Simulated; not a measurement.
**RbNa2: what a guessed cell relaxes into**

Aim: relax a trial structure of RbNa2 and see where it ends.

Method: DFT PBE, scalar-relativistic, plane waves, PAW.

**1. The structure to begin with**

It takes space group Fm-3m (No. 225, cubic). Conventional cell: a = 6.852 Å, b = 6.852 Å, c = 6.852 Å, α = 90.00°, β = 90.00°, γ = 90.00°. Rb (site symmetry m-3m) has 8 Na at 2.97 Å in its first shell of neighbours. Around Na (site symmetry -43m) lie 4 Rb at 2.97 Å.

Coordinates:

```cif
data_structure
_symmetry_space_group_name_H-M 'Fm-3m'
_symmetry_Int_Tables_number 225
_cell_length_a 6.8521
_cell_length_b 6.8521
_cell_length_c 6.8521
_cell_angle_alpha 90.000
_cell_angle_beta 90.000
_cell_angle_gamma 90.000
_cell_volume 321.71
loop_
_atom_site_label
_atom_site_type_symbol
_atom_site_symmetry_multiplicity
_atom_site_Wyckoff_symbol
_atom_site_fract_x
_atom_site_fract_y
_atom_site_fract_z
_atom_site_occupancy
Rb1 Rb 4 b 0.50000 0.00000 0.00000 1
Na1 Na 8 c 0.25000 0.25000 0.75000 1
```

Recipe of the guess: random cell by space group and Wyckoff sites (Fm-3m, No. 225). The dimensions are guesses.

**2. The guess as it stands, on a coarse mesh**

The input, input.yaml:

```yaml
crystal:
  lattice:
    - [0.0, 3.42604178, 3.42604178]
    - [3.42604178, 0.0, 3.42604178]
    - [3.42604178, 3.42604178, 0.0]
  atoms:
    - { symbol: Rb, position: [0.5, 0.5, 0.5] }
    - { symbol: Na, position: [0.75, 0.75, 0.75] }
    - { symbol: Na, position: [0.25, 0.25, 0.25] }
basis:
  ecutwfc: 420
kpoints:
  mp_grid: { grid: [4, 4, 4] }
hamiltonian:
  xc: pbe
scf:
  occupations: { method: gaussian, width: 0.1 }
  lower_state_search: "off"
output:
  forces: true
  stress: true
  eigenvalues: true
```

Run with:

```console
> dft run input.yaml --threads 1 --pin off --max-ram 2560MiB --backend cpu --events-out ev --progress --plain --runs-dir out
```

What it wrote, shortened:

```text
[...]
SCF converged after 6 iterations
Free energy (F): -6236.928690 eV
[...]
E sigma→0 (E₀):  -6236.923275 eV
Entropy (-TS):   -0.010830 eV (-3.610 meV/atom)
Fermi energy:    6.505434 eV
[...]
--- Forces (eV/Å), atoms counted from 1 ---
  atom   1  Rb    -0.00000000     0.00000000    -0.00000000
  atom   2  Na     0.00000000     0.00000000     0.00000000
  atom   3  Na    -0.00000000    -0.00000000    -0.00000000
[...]
--- Stress (GPa, compression-positive) ---
       13.663935       0.000000      -0.000000
       -0.000000      13.663935      -0.000000
       -0.000000       0.000000      13.663935
  P = ⅓ Tr σ = 13.6639 GPa (136.639 kbar)
--- Band table (eV; the first three rows and the last of 8) ---
  k-point 0: bands = ["-47.5919", "-47.5851", "-22.9443", "-19.5462", "-19.5462", "-19.5462", "-19.5087", "-19.5087", "-19.5087", "-7.1249", "-7.1249", "-7.1249", "2.4849", "8.1060", "8.1060", "8.1060", "9.5440", "9.5440"]
[...]
```

Run time: 1.9 s. Hardware: 1 thread of Arm Neoverse N1, shared host; peak memory 0.29 GiB.

The probe gives pressure 13.7 GPa, largest force 0.00 eV/Å, gap on this mesh none (metal). A cheap, loose relaxation comes first.

**3. A loose first relaxation**

Edit input.yaml of step 2 so:

```diff
@@ -22 +22,6 @@
   eigenvalues: true
+relax:
+  adjacent_minimum: "off"
+  f_tol: 0.04
+  max_steps: 70
+  cell: { stress_tol: 0.4 }
```

Run with:

```console
> dft run input.yaml --threads 1 --pin off --max-ram 2560MiB --backend cpu --events-out ev --progress --plain --runs-dir out
```

What it wrote:

```text
Warning: RAYON_NUM_THREADS=1 ignored (pool sized by the plan → 1); use --threads N
Engine: dft, aarch64-unknown-linux-gnu
Pseudopotentials: kind: paw
Pseudopotential: Rb, paw, valence charge 9, recommended cutoff 420 eV (normal), Rb.paw
Pseudopotential: Na, paw, valence charge 9, recommended cutoff 420 eV (normal), Na.paw
Functional definition: PBE
  parameter kappa = 0.804
  parameter beta = 0.06672455060314922
  exchange = pbe_x(kappa = kappa, mu = beta*pi^2/3)
  correlation = pbe_c(beta = beta)
Crystal: 3 atoms, lattice volume = 80.428 Å³
Basis set: ecut = 420 eV, 1591 PW (Γ), exchange–correlation on 72×72×72 points (8 copies of the dense FFT grid, shifted against one another)
Bands: 18, of which v1, the nominal top of the filled ones, is band 14 counted from 1 (13 counted from 0)
Symmetry: 48 space group operations
Space group: Fm-3m (ITA 225), of the structure as read, at distance tolerance 4.3e-5 Å
k-points: 8 of 64
Non-local potential: Rb, projectors of the file, l = 0: 3, l = 1: 2, l = 2: 2
Non-local potential: Na, projectors of the file, l = 0: 3, l = 1: 2, l = 2: 1
PAW form: soft (Blöchl's): semilocal exchange-correlation on the pseudo side does not see the compensation charge
PAW one-centre angular grid: Rb, 110 points (default); XC on 64 Gauss nodes
PAW one-centre angular grid: Na, 110 points (default); XC on 64 Gauss nodes
Initial density: superposition of atomic densities (neutral atoms: chi_scale 0, normalization atom), corrected by the library's trained network
Initial wavefunctions: pseudopotential atomic-orbital guess
Functional: x = pbe(κ = 0.804, μ = 0.2195149727645171), c = pbe(β = 0.06672455060314922)
SCF iter   1: F=—  HF=-6236.928990 eV  |F-HF|=—  |Δ(HF+E_count)|=         —  Δρ=1.52e-3  dr2=2.23e-3  ethr=1.77e-3  ⟨swp⟩=6.1  Hψ=733  notcnv=0
preconditioner: auto → none  [insulator: Δε(μ)=0.378 eV  Ē_g=3.523 eV  σ=0.100 eV  W_gap=0.63  n_scr=14 (ndim 8)  ℏωp=7.2 eV  f_vac=0.000  D(μ)=2.16/eV (n_scr^D=14)  ε∞_Penn≈5.1]
SCF iter   2: F=—  HF=-6236.928525 eV  |F-HF|=—  |Δ(HF+E_count)|=   4.65e-4  Δρ=7.22e-4  dr2=4.24e-4  ethr=8.24e-6  ⟨swp⟩=3.1  Hψ=332  notcnv=0
SCF iter   3: F=—  HF=-6236.928677 eV  |F-HF|=—  |Δ(HF+E_count)|=   1.51e-4  Δρ=2.25e-4  dr2=1.88e-5  ethr=1.57e-6  ⟨swp⟩=2.0  Hψ=217  notcnv=0
SCF iter   4: F=—  HF=-6236.928688 eV  |F-HF|=—  |Δ(HF+E_count)|=   1.12e-5  Δρ=5.30e-5  dr2=1.16e-6  ethr=6.98e-8  ⟨swp⟩=2.0  Hψ=223  notcnv=0
iter 5 did not close the SCF: its close was put off for the readings that it lacked (scf_convergence_deferred on its scf_iter line)
SCF iter   5: F=-6236.928690 eV  HF=-6236.928690 eV  |F-HF|=5.61e-8  |Δ(HF+E_count)|=   1.74e-6  Δρ=9.51e-6  dr2=3.34e-8  ethr=4.31e-9  ⟨swp⟩=2.0  Hψ=250  notcnv=0
SCF iter   6: F=-6236.928690 eV  HF=-6236.928690 eV  |F-HF|=4.60e-10  |Δ(HF+E_count)|=   6.59e-8  Δρ=1.18e-6  dr2=5.02e-10  ethr=1.24e-10  ⟨swp⟩=3.8  Hψ=562  notcnv=0
SCF 1 converged in 6 iterations: F = -6236.928690 eV  dr2 = 5.02e-10
relax step   1: F+E_penalty+E_count = -6236.92868963 eV  Δ(F+E_penalty+E_count) = +0.000e0 eV  max|allowed force component| = 7.324e-18 eV/Å  Δτ_max = 0.0000 Å  P = +13.664 GPa  Ω = 80.428 Å³  (6 SCF iters, dr2 threshold 1.00e-7 eV, accepted)
Crystal: 3 atoms, lattice volume = 92.773 Å³
Basis set: ecut = 420 eV, 1837 PW (Γ), exchange–correlation on 72×72×72 points (8 copies of the dense FFT grid, shifted against one another)
Initial density: handed on by an earlier stage of this run
Initial wavefunctions: those handed on with the density
iter 1 solved again at ethr=8.09e-5 eV; its pass at ethr=3.10e-3 eV (dr2=2.18e-2 eV) is discarded
SCF iter   1: F=—  HF=-6237.792822 eV  |F-HF|=—  |Δ(HF+E_count)|=         —  Δρ=2.81e-3  dr2=2.24e-2  ethr=8.09e-5  ⟨swp⟩=1.0  Hψ=822  notcnv=0
preconditioner: auto → none  [insulator: Δε(μ)=0.166 eV  Ē_g=3.324 eV  σ=0.100 eV  W_gap=0.76  n_scr=14 (ndim 8)  ℏωp=6.7 eV  f_vac=0.000  D(μ)=1.60/eV (n_scr^D=14)  ε∞_Penn≈5.0]
SCF iter   2: F=—  HF=-6237.784315 eV  |F-HF|=—  |Δ(HF+E_count)|=   8.51e-3  Δρ=9.88e-4  dr2=2.23e-3  ethr=8.09e-5  ⟨swp⟩=2.0  Hψ=170  notcnv=0
SCF iter   3: F=—  HF=-6237.783537 eV  |F-HF|=—  |Δ(HF+E_count)|=   7.78e-4  Δρ=1.89e-4  dr2=4.50e-5  ethr=8.27e-6  ⟨swp⟩=2.0  Hψ=155  notcnv=0
SCF iter   4: F=—  HF=-6237.783516 eV  |F-HF|=—  |Δ(HF+E_count)|=   2.13e-5  Δρ=3.78e-5  dr2=8.38e-7  ethr=1.67e-7  ⟨swp⟩=2.5  Hψ=207  notcnv=0
SCF iter   5: F=-6237.783517 eV  HF=-6237.783517 eV  |F-HF|=3.06e-8  |Δ(HF+E_count)|=   8.40e-7  Δρ=7.64e-6  dr2=2.36e-8  ethr=1.11e-9  ⟨swp⟩=6.9  Hψ=702  notcnv=0
SCF 2 converged in 5 iterations: F = -6237.783517 eV  dr2 = 2.36e-8
relax step   2: F+E_penalty+E_count = -6237.78351688 eV  Δ(F+E_penalty+E_count) = -8.548e-1 eV  max|allowed force component| = 1.388e-17 eV/Å  Δτ_max = 0.0000 Å  P = +8.903 GPa  Ω = 92.773 Å³  energy of the carried Pulay correction = -2.710e-4 eV  (5 SCF iters, dr2 threshold 3.00e-7 eV, accepted)
Crystal: 3 atoms, lattice volume = 106.322 Å³
Basis set: ecut = 420 eV, 2085 PW (Γ), exchange–correlation on 72×72×72 points (8 copies of the dense FFT grid, shifted against one another)
iter 1 solved again at ethr=6.19e-5 eV; its pass at ethr=3.10e-3 eV (dr2=1.67e-2 eV) is discarded
SCF iter   1: F=—  HF=-6238.392992 eV  |F-HF|=—  |Δ(HF+E_count)|=         —  Δρ=2.17e-3  dr2=1.71e-2  ethr=6.19e-5  ⟨swp⟩=1.0  Hψ=820  notcnv=0
preconditioner: auto → none  [insulator: Δε(μ)=0.154 eV  Ē_g=3.185 eV  σ=0.100 eV  W_gap=0.69  n_scr=14 (ndim 8)  ℏωp=6.2 eV  f_vac=0.000  D(μ)=3.26/eV (n_scr^D=14)  ε∞_Penn≈4.8]
SCF iter   2: F=—  HF=-6238.386807 eV  |F-HF|=—  |Δ(HF+E_count)|=   6.19e-3  Δρ=8.22e-4  dr2=1.81e-3  ethr=6.19e-5  ⟨swp⟩=2.0  Hψ=167  notcnv=0
SCF iter   3: F=—  HF=-6238.386220 eV  |F-HF|=—  |Δ(HF+E_count)|=   5.86e-4  Δρ=1.48e-4  dr2=3.18e-5  ethr=6.72e-6  ⟨swp⟩=2.0  Hψ=155  notcnv=0
SCF iter   4: F=—  HF=-6238.386223 eV  |F-HF|=—  |Δ(HF+E_count)|=   3.10e-6  Δρ=3.61e-5  dr2=7.83e-7  ethr=1.18e-7  ⟨swp⟩=2.6  Hψ=214  notcnv=0
SCF iter   5: F=-6238.386224 eV  HF=-6238.386224 eV  |F-HF|=9.67e-9  |Δ(HF+E_count)|=   5.03e-7  Δρ=7.93e-6  dr2=4.95e-8  ethr=1.11e-9  ⟨swp⟩=6.8  Hψ=687  notcnv=0
SCF 3 converged in 5 iterations: F = -6238.386224 eV  dr2 = 4.95e-8
relax step   3: F+E_penalty+E_count = -6238.38622382 eV  Δ(F+E_penalty+E_count) = -6.027e-1 eV  max|allowed force component| = 1.600e-17 eV/Å  Δτ_max = 0.0000 Å  P = +5.594 GPa  Ω = 106.322 Å³  energy of the carried Pulay correction = -5.276e-4 eV  (5 SCF iters, dr2 threshold 3.00e-7 eV, accepted)
[... from here on, the SCF cycles and remarks between the steps are left out ...]
relax step   4: F+E_penalty+E_count = -6238.78631304 eV  Δ(F+E_penalty+E_count) = -4.001e-1 eV  max|allowed force component| = 5.590e-18 eV/Å  Δτ_max = 0.0000 Å  P = +3.216 GPa  Ω = 121.128 Å³  energy of the carried Pulay correction = -7.693e-4 eV  (6 SCF iters, dr2 threshold 3.00e-7 eV, accepted)
relax step   5: F+E_penalty+E_count = -6238.99812384 eV  Δ(F+E_penalty+E_count) = -2.118e-1 eV  max|allowed force component| = 3.469e-18 eV/Å  Δτ_max = 0.0000 Å  P = +0.986 GPa  Ω = 137.250 Å³  energy of the carried Pulay correction = -9.964e-4 eV  (5 SCF iters, dr2 threshold 3.00e-7 eV, accepted)
relax step   6: F+E_penalty+E_count = -6239.01807357 eV  Δ(F+E_penalty+E_count) = -1.995e-2 eV  max|allowed force component| = 2.409e-18 eV/Å  Δτ_max = 0.0000 Å  P = -0.242 GPa  Ω = 145.821 Å³  energy of the carried Pulay correction = -1.105e-3 eV  (4 SCF iters, dr2 threshold 3.00e-7 eV, accepted)
relax step   7: F+E_penalty+E_count = -6239.23603711 eV  Δ(F+E_penalty+E_count) = -2.180e-1 eV  max|allowed force component| = 1.976e-18 eV/Å  Δτ_max = 0.0000 Å  P = +1.788 GPa  Ω = 145.821 Å³  stress off target by 1.79e0 GPa  SCF on the basis re-selected at this cell (its energy is not comparable with the rows above)  (7 SCF iters)
relax step   8: F+E_penalty+E_count = -6239.35640935 eV  Δ(F+E_penalty+E_count) = -1.204e-1 eV  max|allowed force component| = 1.349e-18 eV/Å  Δτ_max = 0.0000 Å  P = +1.101 GPa  Ω = 159.369 Å³  energy of the carried Pulay correction = -1.813e-4 eV  (4 SCF iters, dr2 threshold 3.00e-7 eV, accepted)
relax step   9: F+E_penalty+E_count = -6239.44513827 eV  Δ(F+E_penalty+E_count) = -8.873e-2 eV  max|allowed force component| = 1.735e-18 eV/Å  Δτ_max = 0.0000 Å  P = +0.423 GPa  Ω = 178.655 Å³  energy of the carried Pulay correction = -4.458e-4 eV  (5 SCF iters, dr2 threshold 3.00e-7 eV, accepted)
relax step  10: F+E_penalty+E_count = -6239.46558607 eV  Δ(F+E_penalty+E_count) = -2.045e-2 eV  max|allowed force component| = 4.819e-19 eV/Å  Δτ_max = 0.0000 Å  P = +0.044 GPa  Ω = 193.213 Å³  energy of the carried Pulay correction = -6.159e-4 eV  (5 SCF iters, dr2 threshold 3.00e-7 eV, accepted)
Basis set: ecut = 420 eV, 3767 PW (Γ), exchange–correlation on 90×90×90 points (8 copies of the dense FFT grid, shifted against one another)
iter 1 solved again at ethr=7.92e-7 eV; its pass at ethr=3.10e-3 eV (dr2=2.14e-4 eV) is discarded
SCF iter   1: F=—  HF=-6239.443387 eV  |F-HF|=—  |Δ(HF+E_count)|=         —  Δρ=5.44e-4  dr2=2.01e-4  ethr=7.92e-7  ⟨swp⟩=3.0  Hψ=1117  notcnv=0
preconditioner: auto → LDOS  [insulator: Δε(μ)=0.290 eV  Ē_g=2.545 eV  σ=0.100 eV  W_gap=0.81  n_scr=26 (ndim 8)  ℏωp=4.6 eV  f_vac=0.031  D(μ)=3.39/eV (n_scr^D=14)  ε∞_Penn≈4.3  β→1.0]
SCF iter   2: F=—  HF=-6239.471380 eV  |F-HF|=—  |Δ(HF+E_count)|=   2.80e-2  Δρ=1.36e-4  dr2=5.68e-5  ethr=7.44e-7  ⟨swp⟩=3.0  Hψ=264  notcnv=0
SCF iter   3: F=—  HF=-6239.471317 eV  |F-HF|=—  |Δ(HF+E_count)|=   6.34e-5  Δρ=5.46e-5  dr2=1.73e-5  ethr=2.10e-7  ⟨swp⟩=2.1  Hψ=200  notcnv=0
SCF iter   4: F=—  HF=-6239.471345 eV  |F-HF|=—  |Δ(HF+E_count)|=   2.88e-5  Δρ=4.16e-5  dr2=1.13e-5  ethr=6.41e-8  ⟨swp⟩=1.0  Hψ=144  notcnv=0
SCF iter   5: F=—  HF=-6239.471380 eV  |F-HF|=—  |Δ(HF+E_count)|=   3.44e-5  Δρ=1.06e-5  dr2=1.03e-7  ethr=4.17e-8  ⟨swp⟩=2.0  Hψ=156  notcnv=0
SCF iter   6: F=—  HF=-6239.471426 eV  |F-HF|=—  |Δ(HF+E_count)|=   4.57e-5  Δρ=1.61e-6  dr2=1.74e-8  ethr=3.82e-10  ⟨swp⟩=2.4  Hψ=213  notcnv=0
SCF iter   7: F=-6239.471426 eV  HF=-6239.471426 eV  |F-HF|=5.15e-10  |Δ(HF+E_count)|=   3.94e-9  Δρ=3.75e-7  dr2=6.61e-10  ethr=7.11e-12  ⟨swp⟩=3.0  Hψ=529  notcnv=0
SCF 11 converged in 7 iterations: F = -6239.471426 eV  dr2 = 6.61e-10
relax step  11: F+E_penalty+E_count = -6239.47142560 eV  Δ(F+E_penalty+E_count) = -5.840e-3 eV  max|allowed force component| = 5.263e-19 eV/Å  Δτ_max = 0.0000 Å  P = +0.121 GPa  Ω = 193.213 Å³  stress off target by 1.21e-1 GPa  SCF on the basis re-selected at this cell (its energy is not comparable with the rows above)  (7 SCF iters)
basis re-selected at this cell: Δ(F+E_penalty+E_count) = -5.840e-3 eV, ΔP = +0.078 GPa vs the last step (what re-selecting the basis moved, of the pressure what is left beyond the Pulay correction that the steps carried, after the strain that the cell walked since its last selection, with what the two solves' SCF thresholds leave and, on support functions, any second-order correction that the steps lacked; it is no measure of the basis error at this ecutwfc). The dense FFT grid was sized anew with the basis: this SCF ran on 45×45×45 points, the steps before it on 40×40×40, so part of this shift can come from that change (see relax.cell in the input reference). This SCF's stress stands 1.21e-1 GPa from its target on what of the cell is left free (relax.cell.stress_tol is 4.00e-1 GPa) and its largest allowed force component is 5.26e-19 eV/Å (relax.f_tol is 4.00e-2 eV/Å): within both
SCF converged after 7 iterations
Free energy (F): -6239.471426 eV
Harris-Foulkes:  -6239.471426 eV  (|F-HF|=5.15e-10)
Internal energy: -6239.454450 eV  (E = F + TS)
E sigma→0 (E₀):  -6239.462938 eV
Entropy (-TS):   -0.016975 eV (-5.658 meV/atom)
Fermi energy:    1.030297 eV
--- Per-component energies (eV) ---
  E_band       = -625.069454
  E_kinetic    = 431.103186
  E_local      = -3906.157773  (includes V_loc(G=0)·N_el)
  E_nonlocal   = 403.714200
  E_hartree    = 1398.190815
  E_xc         = -205.413724
  E_vxc        = -232.997544  (∫ρ·V_xc dr)
  E_paw        = -3144.451717  (= ΣΔE_a)
  E_vpaw       = -117.112115  (= ΣTr[D̂ρ^β])
  E_aug_tail   = -0.000054  (compensation charges beyond the density's cutoff)
  E_ewald      = -1216.439384
  E_smearing   = -0.016975  (= −TS)
  E_closure    = 0.000000  (closes the sum)
  Σ components = -6239.471426   (vs F -6239.471426, Δ=0.00e0)
--- Forces (eV/Å), atoms counted from 1 ---
  atom   1  Rb     0.00000000    -0.00000000    -0.00000000
  atom   2  Na    -0.00000000    -0.00000000    -0.00000000
  atom   3  Na     0.00000000    -0.00000000     0.00000000
  max |Σ_I F_I| component: 3.84e-19 eV/Å
--- Stress (GPa, compression-positive) ---
        0.121259       0.000000       0.000000
        0.000000       0.121259       0.000000
        0.000000       0.000000       0.121259
  P = ⅓ Tr σ = 0.1213 GPa (1.213 kbar)
--- Band table (eV; the first three rows and the last of 8) ---
  k-point 0: bands = ["-52.3334", "-52.3333", "-27.6007", "-24.2546", "-24.2546", "-24.2546", "-24.2532", "-24.2532", "-24.2532", "-11.7035", "-11.7035", "-11.7035", "-1.1804", "2.8814", "2.8814", "2.8814", "4.0385", "4.3277"]
  k-point 1: bands = ["-52.3334", "-52.3333", "-27.6007", "-24.2544", "-24.2544", "-24.2544", "-24.2534", "-24.2534", "-24.2534", "-11.7071", "-11.7040", "-11.7040", "-0.8112", "1.7066", "2.9489", "2.9489", "3.8894", "3.8894"]
  k-point 2: bands = ["-52.3334", "-52.3334", "-27.6007", "-24.2539", "-24.2539", "-24.2539", "-24.2539", "-24.2539", "-24.2539", "-11.7107", "-11.7046", "-11.7046", "0.0655", "0.4155", "2.9605", "2.9605", "3.7409", "3.7936"]
  k-point 7: bands = ["-52.3334", "-52.3334", "-27.6007", "-24.2548", "-24.2548", "-24.2539", "-24.2539", "-24.2530", "-24.2530", "-11.7084", "-11.7084", "-11.7061", "0.9115", "0.9115", "1.3075", "1.4525", "3.8157", "3.8157"]
--- Relaxed structure (9 steps of the walk, 9 accepted, 2 SCFs on fresh bases) ---
  F+E_penalty+E_count = -6239.47142560 eV   max|allowed force component| = 5.263e-19 eV/Å   (the final SCF, on the basis selected at the relaxed cell)
  cell:  # Å, volume = 193.2133 Å³
    - [-3.221230507046181e-33, 4.588482032737921, 4.588482032737921]
    - [4.588482032737922, -3.1018077250251905e-33, 4.588482032737921]
    - [4.588482032737922, 4.588482032737921, 2.1034332673297107e-33]
  atoms:
    - { symbol: Rb, position: [0.5, 0.5, 0.5] }
    - { symbol: Na, position: [0.7500000000000002, 0.75, 0.7499999999999999] }
    - { symbol: Na, position: [0.25, 0.25, 0.25] }
```

It took 25 s on 1 thread of Arm Neoverse N1, shared host; peak memory 0.38 GiB.

The steps of the relaxation:

| step | energy from step 1 (eV/cell) | largest force component (eV/Å) | pressure (GPa) | volume (Å³) |
| --- | --- | --- | --- | --- |
| 1 | 0.0000 | 0.0000 | 13.66 | 80.43 |
| 2 | -0.8548 | 0.0000 | 8.90 | 92.77 |
| 3 | -1.4575 | 0.0000 | 5.59 | 106.32 |
| 4 | -1.8576 | 0.0000 | 3.22 | 121.13 |
| 5 | -2.0694 | 0.0000 | 0.99 | 137.25 |
| 6 | -2.0894 | 0.0000 | -0.24 | 145.82 |
| 7 | -2.3073 | 0.0000 | 1.79 | 145.82 |
| 8 | -2.4277 | 0.0000 | 1.10 | 159.37 |
| 9 | -2.5164 | 0.0000 | 0.42 | 178.65 |
| 10 | -2.5369 | 0.0000 | 0.04 | 193.21 |
| 11 | -2.5427 | 0.0000 | 0.12 | 193.21 |

Step 1 is the start. Steps 7, 11 each repeat the geometry before them on a plane-wave basis chosen anew, so the energy can jump there without any move.

Lengths and angles in the start's conventional setting:

|  | before | after | change |
| --- | --- | --- | --- |
| a (Å) | 6.852 | 9.177 | +33.9 % |
| b (Å) | 6.852 | 9.177 | +33.9 % |
| c (Å) | 6.852 | 9.177 | +33.9 % |
| volume (Å³/atom) | 26.81 | 64.40 | +140.2 % |
| shortest distance (Å) | 2.967 | 3.974 | +33.9 % |
| space group (0.01 Å) | Fm-3m | Fm-3m | same |

The run keeps the 48 symmetry operations of the start, so it could not have lowered the symmetry.

(Continued in part 2 of 2.)
